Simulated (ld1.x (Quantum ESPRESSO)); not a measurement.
# Potassium: generating and testing a TM potential

Do these settings give a usable potential? It is generated, then checked for transferability, scattering, ghosts and hardness.

The numbers are computed with ld1.x (Quantum ESPRESSO) 7.5 (PBE, scalar-relativistic, spin-unpolarised reference atom).

**1. The design**

The settings as typed:

```
element                 : potassium (K, Z = 19)
type                    : norm-conserving Troullier–Martins (Kleinman–Bylander form)
frozen core             : [Ar]
valence charge          : 1
reference configuration : 4s1 4p0
partial waves           : 4s (bound): rc 2.75 bohr; 4p (bound, empty): rc 4.20 bohr; 3d channel at 0.05 Ry: rc 3.20 bohr
local potential         : the d channel
core correction         : Bessel-smoothed model core inside 2.65 bohr
```

The outer shells as boxes (Hund's rule for the drawing; the calculation is spin-unpolarised):

```
[Ar] core
4s [↑ ]
4p [  ][  ][  ]
```

An earlier all-electron run gives the scale for the radii.

All-electron outer shells of the reference configuration (PBE, scalar-relativistic, ld1.x):

```
shell  level (eV)  outermost node (bohr)  outermost maximum (bohr)
   3s      -35.34                   0.48                      1.08
   3p      -18.81                   0.45                      1.15
   4s       -2.32                   1.59                      4.18
   4p       -0.80                   1.88                      5.71
```

**2. The generation run**

K.in reads:

```
 &input
   title='K', zed=19., rel=1, dft='PBE', iswitch=3,
   config='[Ar] 3d-2 4s1 4p0',
   nld=3, rlderiv=4.55, eminld=-2.0, emaxld=5.0, deld=0.02
 /
 &inputp
   pseudotype=2, tm=.true., lloc=2,
   nlcc=.true., new_core_ps=.true., rcore=2.65,
   file_pseudopw='K.UPF', file_wfcaegen='ae.wfc', file_wfcncgen='nc.wfc', file_beta='beta', file_chi='chi'
 /
3
4S  1  0   1.00   0.00  2.75  2.75  0.0
4P  2  1   0.00   0.00  4.20  4.20  0.0
3D  3  2  -2.00   0.05  3.20  3.20  0.0
 &test
   configts(1)='4s1 4p0'
 /
```

On the command line:

```bash
ld1.x < K.in > K.out
```

The output, K.out (without the banner and most projector matrices):

```text
     Program LD1 v.7.5
     --------------------------- All-electron run ----------------------------

     K
     scalar relativistic calculation

     atomic number is 19.00
     dft =PBE   lsd =0 sic =0 latt =0  beta=0.20 tr2=1.0E-14
     Exchange-correlation= PBE
                           (   1   4   3   4   0   0   0)
     mesh =1165 r(mesh) = 100.03909 a.u. xmin = -7.00 dx = 0.01250
     1 Ry =  13.60569312 eV, c = 137.03599908

     n l     nl                  e(Ry)          e(Ha)          e(eV)
     1 0     1S 1( 2.00)      -258.8808      -129.4404     -3522.2524
     2 0     2S 1( 2.00)       -25.9748       -12.9874      -353.4056
     2 1     2P 1( 6.00)       -20.5884       -10.2942      -280.1191
     3 0     3S 1( 2.00)        -2.5976        -1.2988       -35.3428
     3 1     3P 1( 6.00)        -1.3828        -0.6914       -18.8133
     4 0     4S 1( 1.00)        -0.1704        -0.0852        -2.3190
     4 1     4P 1( 0.00)        -0.0591        -0.0296        -0.8045

     final scf error:  5.6E-15 reached in  24 iterations

     Etot =   -1204.175386 Ry,    -602.087693 Ha,  -16383.640768 eV

     Ekin =    1211.394882 Ry,     605.697441 Ha,   16481.867017 eV
     Encl =   -2865.721864 Ry,   -1432.860932 Ha,  -38990.132255 eV
     Eh   =     516.863059 Ry,     258.431529 Ha,    7032.280166 eV
     Exc  =     -66.711463 Ry,     -33.355732 Ha,    -907.655696 eV

     normalization and overlap integrals

     s(1S/1S) =  1.000000  <r> =   0.0811  <r2> =    0.0088  r(max) =   0.0533
     s(2S/2S) =  1.000000  <r> =   0.3876  <r2> =    0.1781  r(max) =   0.3184
     s(2P/2P) =  1.000000  <r> =   0.3506  <r2> =    0.1524  r(max) =   0.2640
     s(3S/3S) =  1.000000  <r> =   1.2687  <r2> =    1.8646  r(max) =   1.0839
     s(3P/3P) =  1.000000  <r> =   1.4349  <r2> =    2.4503  r(max) =   1.1538
     s(4S/4S) =  1.000000  <r> =   5.0068  <r2> =   29.0044  r(max) =   4.1810
     s(4P/4P) =  1.000000  <r> =   7.1301  <r2> =   59.2675  r(max) =   5.7148

     ------------------------ End of All-electron run ------------------------

     --------------------- Generating NC pseudopotential ---------------------

      Generating local pot.: lloc=2, matching radius rcloc =   3.2000

      Computing core charge for nlcc:

       r > 2.67 : true rho core
      Core charge pseudized with two Bessel functions
      Integrated core pseudo-charge :   4.85

      Wfc   4S  rcut= 2.733  Using Troullier-Martins method

      Wfc   4P  rcut= 4.181  Using Troullier-Martins method

     ------------------- End of pseudopotential generation -------------------

     [... the all-electron block is printed once more ...]


     Computing logarithmic derivative in   4.53502
     Computing logarithmic derivative in   4.53502
     Computing the partial wave expansion
     R is outside the sphere for l=    0 j= 0.00
     R is outside the sphere for l=    1 j= 0.00
       no projector for channel:   2

     ---------------------- Testing the pseudopotential ----------------------

     K
     scalar relativistic calculation

     atomic number is 19.00   valence charge is  1.00
     dft =PBE   lsd =0 sic =0 latt =0  beta=0.20 tr2=1.0E-14
     mesh =1165 r(mesh) = 100.03909 xmin = -7.00 dx = 0.01250

     n l     nl             e AE (Ry)        e PS (Ry)    De AE-PS (Ry)
     1 0     4S   1( 1.00)       -0.17044       -0.17044       -0.00000
     2 1     4P   1( 0.00)       -0.05913       -0.05913       -0.00000

     eps = 3.5E-16  iter =  3

     Etot =   -1204.175386 Ry,    -602.087693 Ha,  -16383.640768 eV
     Etotps =    -4.166862 Ry,      -2.083431 Ha,     -56.693044 eV

     Ekin =       0.100313 Ry,       0.050157 Ha,       1.364829 eV
     Encl =      -0.515142 Ry,      -0.257571 Ha,      -7.008867 eV
     Ehrt =       0.180374 Ry,       0.090187 Ha,       2.454119 eV
     Ecxc =      -4.079104 Ry,      -2.039552 Ha,     -55.499035 eV
     (Ecc =      -3.848896 Ry,      -1.924448 Ha,     -52.366903 eV)
     Epseu=       0.146697 Ry,       0.073348 Ha,       1.995911 eV

     ---------------------- End of pseudopotential test ----------------------
```

Wall time 0.49 s (1 thread of Neoverse-V2, shared host). (Generation and the later configuration tests together.)

Partial waves on a coarse radial grid (AE all-electron, PS pseudo):

```tsv
r (bohr)	4p AE	4p PS	4s AE	4s PS
0.210	0.0714	0.0012	0.1003	0.0271
0.420	0.0100	0.0048	0.0376	0.0525
0.630	-0.0731	0.0108	-0.1108	0.0745
0.840	-0.1212	0.0191	-0.1874	0.0924
1.050	-0.1315	0.0297	-0.1839	0.1066
1.260	-0.1147	0.0424	-0.1284	0.1192
1.470	-0.0818	0.0573	-0.0479	0.1332
1.680	-0.0410	0.0741	0.0395	0.1525
1.890	0.0028	0.0928	0.1236	0.1809
2.100	0.0465	0.1133	0.1994	0.2204
2.310	0.0885	0.1353	0.2651	0.2693
2.520	0.1281	0.1587	0.3202	0.3204
2.730	0.1649	0.1831	0.3654	0.3654
2.940	0.1986	0.2083	0.4012	0.4012
3.150	0.2293	0.2337	0.4289	0.4289
3.360	0.2571	0.2587	0.4494	0.4494
3.570	0.2823	0.2827	0.4640	0.4640
3.780	0.3051	0.3051	0.4737	0.4737
3.990	0.3253	0.3253	0.4789	0.4789
4.200	0.3431	0.3431	0.4802	0.4802
4.410	0.3584	0.3584	0.4778	0.4778
4.620	0.3712	0.3712	0.4723	0.4723
4.830	0.3814	0.3814	0.4639	0.4639
5.040	0.3892	0.3892	0.4532	0.4532
5.250	0.3947	0.3947	0.4404	0.4404
5.460	0.3981	0.3981	0.4259	0.4259
```

**3. Configuration tests**

K.test.in reads:

```
 &input
   title='K', zed=19., rel=1, dft='PBE', iswitch=2,
   config='[Ar] 3d-2 4s1 4p0'
 /
 &test
   file_pseudo='K.UPF', nconf=3,
   configts(1)='4s1 4p0',
   configts(2)='4s0.5 4p0',
   configts(3)='4s0 4p1'
 /
```

On the command line:

```bash
ld1.x < K.test.in > K.test.out
```

K.test.out, the pseudopotential blocks, each with the warnings that came before it (excerpt; [...] marks lines left out):

```text
     ---------------------- Testing the pseudopotential ----------------------

     K
     scalar relativistic calculation

     atomic number is 19.00   valence charge is  1.00
     dft =PBE   lsd =0 sic =0 latt =0  beta=0.20 tr2=1.0E-14
     mesh =1165 r(mesh) = 100.03909 xmin = -7.00 dx = 0.01250

     n l     nl             e AE (Ry)        e PS (Ry)    De AE-PS (Ry)
     1 0     4S   1( 1.00)       -0.17044       -0.17044       -0.00000
     2 1     4P   1( 0.00)       -0.05913       -0.05913       -0.00000

     eps = 9.0E-16  iter =  3

     Etot =   -1204.175386 Ry,    -602.087693 Ha,  -16383.640768 eV
     Etotps =    -4.166862 Ry,      -2.083431 Ha,     -56.693044 eV

     Ekin =       0.100313 Ry,       0.050157 Ha,       1.364828 eV
     Encl =      -0.515142 Ry,      -0.257571 Ha,      -7.008867 eV
     Ehrt =       0.180374 Ry,       0.090187 Ha,       2.454119 eV
     Ecxc =      -4.079104 Ry,      -2.039552 Ha,     -55.499035 eV
     (Ecc =      -3.848896 Ry,      -1.924448 Ha,     -52.366903 eV)
     Epseu=       0.146697 Ry,       0.073348 Ha,       1.995911 eV

     ---------------------- End of pseudopotential test ----------------------

     Warning: n=2, l=1 expected 0 nodes, found 1
     ---------------------- Testing the pseudopotential ----------------------

     K
     [...]
     n l     nl             e AE (Ry)        e PS (Ry)    De AE-PS (Ry)
     1 0     4S   1( 0.50)       -0.31483       -0.31534        0.00050
     2 1     4P   1( 0.00)       -0.17550       -0.17550        0.00000

     eps = 2.6E-15  iter =  4

     Etot =   -1204.054743 Ry,    -602.027371 Ha,  -16381.999332 eV
     Etotps =    -4.046127 Ry,      -2.023064 Ha,     -55.050363 eV
     dEtot_ae =       0.120643 Ry
     dEtot_ps =       0.120735 Ry,   Delta E=      -0.000092 Ry

     [...]
     ---------------------- End of pseudopotential test ----------------------

     BEWARE! Errors in PS-KS equations
     ---------------------- Testing the pseudopotential ----------------------

     K
     [...]
     n l     nl             e AE (Ry)        e PS (Ry)    De AE-PS (Ry)
     1 0     4S   1( 0.00)       -0.21941       -0.28523        0.06582  !
     2 1     4P   1( 1.00)       -0.10196       -0.10196        0.00000

     eps = 3.2E-30  iter =  3

     Etot =   -1204.061261 Ry,    -602.030630 Ha,  -16382.088016 eV
     Etotps =    -3.950861 Ry,      -1.975430 Ha,     -53.754199 eV
     dEtot_ae =       0.114125 Ry
     dEtot_ps =       0.216001 Ry,   Delta E=      -0.101876 Ry

     [...]
     ---------------------- End of pseudopotential test ----------------------
```

1 test gave no usable energy difference (4s0 4p1).

The tests as a table, with energies relative to 4s1 4p0. A star marks tests that logged a warning.

```tsv
valence configuration	charge	ΔE all-electron (eV)	error AE − PS (meV)
4s0.5 4p0 *	+0.5	1.641	-1.3
```

**4. Scattering by logarithmic derivatives**

Taken from the files of the generation run. The phase is arctan(r·u′/u) with u = r·R, unwrapped, with energies in Ry. A pole is an energy at which the radial function vanishes at the test radius. The pseudo phase is shifted by a multiple of π to meet the all-electron one at the reference energy. Levels narrower than the energy grid can be missing from the poles. The last column is the largest difference on the grid between −1 and +1 Ry.

| channel | radius (bohr) | reference (Ry) | poles AE | poles PS | window around the reference with phases within 0.05 rad (Ry) | largest difference near zero (rad) |
| --- | --- | --- | --- | --- | --- | --- |
| s | 4.54 | -0.17 | 0.39, 2.98 | -1.51, 0.39, 2.58 | -1.5 to 1.1 | 0.013 |
| p | 4.54 | -0.06 | -1.38, 0.82, 3.48 | -0.13, 0.88, 3.42 | -0.1 to 1.5 | 3.135 |
| d | 4.54 | 0.05 | 0.28, 1.67, 4.24 | 0.29, 1.97 | below 0.5 | 0.659 |

Phases (rad) along the scan:

```tsv
E (Ry)	p AE	p PS	s AE	s PS
-2.00	1.406	1.407	1.401	4.542
-1.52	1.371	1.380	1.370	4.445
-1.04	-1.801	1.334	1.310	1.311
-0.56	-1.905	1.230	1.130	1.130
-0.08	-2.422	-2.420	-0.869	-0.869
0.40	-4.454	-4.426	-1.574	-1.576
0.88	-4.732	-4.713	-1.758	-1.771
1.36	-4.887	-4.856	-2.305	-2.616
1.84	-5.433	-5.251	-4.354	-4.477
2.32	-7.521	-7.479	-4.606	-4.662
2.80	-7.752	-7.753	-4.690	-4.751
3.28	-7.831	-7.836	-4.746	-4.876
3.76	-7.884	-7.894	-4.807	-6.379
4.24	-7.941	-7.963	-4.928	-7.700
4.72	-8.054	-8.144	-5.874	-7.805
```

**5. Cutoff and ghost test in a Bessel basis**

This step uses the generator's waves and projectors in a separate script. Basis: spherical Bessel functions vanishing at 20 bohr, q² up to the cutoff; potential fixed at the reference.

All-electron valence levels (Ry): 4s -0.1704, 4p -0.0591. The lowest levels of each channel (Ry) by cutoff; the last column sums, over occupied levels, occupation times the distance from the level at 400 Ry. A positive value at high cutoff is not a bound level.

```tsv
cutoff (Ry)	s #1	s #2	p #1	p #2	d #1	f #1	Σ f·Δε (mRy)
8	-1.1307	-0.1691	-0.0588	0.0497	0.0183	0.0843	1.3
10	-1.3761	-0.1700	-0.0588	0.0466	0.0165	0.0843	0.5
12	-1.4800	-0.1700	-0.0588	-0.0233	0.0147	0.0843	0.4
15	-1.5100	-0.1701	-0.0966	-0.0588	0.0135	0.0843	0.3
400	-1.5153	-0.1704	-0.1220	-0.0588	0.0126	0.0843	0.0
```

The sum stays within 10 mRy from 8 Ry and within 1 mRy from 10 Ry. The sum leaves out empty levels, which can need more. Ghost test: ghost states, bound below the all-electron valence or empty levels of the same l: s at -20.6 eV, p at -1.66 eV.

**6. Outcome**

```
                                                quantity                                                                      value
               cutoffs for 10 and 1 mRy, occupied levels                                                             8 Ry and 10 Ry
                                            bound ghosts                                              s at -20.62 eV, p at -1.66 eV
                            largest test error (AE − PS)  -1.3 meV, for 4s0.5 4p0 (one of 2 tests with a warning) (1 test unsolved)
largest phase difference near zero energy, channels read                                                                  3.135 rad
```

It has a bound ghost (s, p), a state that the atom doesn't have, and that rules the file out. By total energies transferability is very good where solved: the largest error is 1.3 meV on 1.6 eV, for 4s0.5 4p0. Atomic tests can pass in spite of a ghost, since they solve only for the levels asked. Of the tests 1 gave no usable energy difference, which is a warning in itself. By its cutoff, 8 Ry for the looser tolerance, it is soft on the atom at that tolerance. Near zero energy the largest phase difference among the channels read is 3.13 rad, in the p channel. A step near π is an extra or missing state, not a misfit of shape. The pseudo curves have poles with no partner nearby in the atom's: s at -1.51 Ry, p at -0.13 Ry. All of this concerns the isolated atom, not yet a solid.
